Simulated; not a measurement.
# TaSiGe: the cost of one run

Method: DFT PBE, scalar-relativistic, plane waves, PAW.

## (1) Starting point

The structure is hexagonal, space group P-6m2 (No. 187). The conventional cell has a = 4.365 Å, b = 4.365 Å, c = 5.025 Å, α = 90.00°, β = 90.00°, γ = 120.00°. Around Ta (site symmetry -6m2) lie 2 Ge at 2.51 Å and 3 Si at 2.52 Å. Si (site symmetry -6m2) is surrounded by 3 Ta at 2.52 Å. Ge (site symmetry -6m2) has 2 Ta at 2.51 Å as nearest neighbours.

Structure file:

```
Ta Si Ge
1.0
     4.36476    0.00000    0.00000
    -2.18238    3.77999    0.00000
     0.00000    0.00000    5.02464
Ta Si Ge
1 1 1
Direct
  0.00000 0.00000 0.00000
  0.33333 0.66667 0.00000
  0.00000 0.00000 0.50000
```

The cell was relaxed beforehand at this level, from a generated guess; it is a trial structure. At a tolerance of 0.05 Å it has space group P-6m2 (No. 187); it has 27.63 Å³/atom, an uncorrected energy of +0.84 eV/atom over the elements.

## (2) Electronic structure at the relaxed geometry

File input.yaml:

```yaml
crystal:
  lattice:
    - [4.3647551575, 0.0, 0.0]
    - [-2.1823775787, 3.7799888477, 0.0]
    - [0.0, 0.0, 5.0246432711]
  atoms:
    - { symbol: Ta, position: [0.0, 0.0, 0.0] }
    - { symbol: Si, position: [0.3333333333, 0.6666666667, 0.0] }
    - { symbol: Ge, position: [0.0, 0.0, 0.5] }
basis:
  ecutwfc: 420
kpoints:
  mp_grid: { grid: [12, 12, 10] }
  band_path:
    path:
      - [[0.0, 0.0, 0.0], [0.5, 0.0, 0.0], [0.33333333, 0.33333333, 0.0], [0.0, 0.0, 0.0], [0.0, 0.0, 0.5], [0.5, 0.0, 0.5], [0.33333333, 0.33333333, 0.5], [0.0, 0.0, 0.5]]
      - [[0.5, 0.0, 0.5], [0.5, 0.0, 0.0]]
      - [[0.33333333, 0.33333333, 0.5], [0.33333333, 0.33333333, 0.0]]
    npoints: 14
hamiltonian:
  xc: pbe
scf:
  occupations: { method: gaussian, width: 0.1 }
  n_extra_bands: 7
output:
  forces: true
  stress: true
  eigenvalues: true
  populations: true
  dos: { projected: true, de: 0.02, nscf_kmesh: { grid: [15, 15, 12] } }
  bader: true
  write_density: true
  write_potential: true
  elf: true
  volumetric_format: npy
```

Launch:

```sh
$ dft run input.yaml --threads 1 --pin off --max-ram 2560MiB --backend cpu --events-out ev --progress --plain --runs-dir out
```

What time and memory should one allow on 1 thread of Intel Xeon at 2.70GHz, shared host?

About 92 s, with a peak of 0.55 GiB.
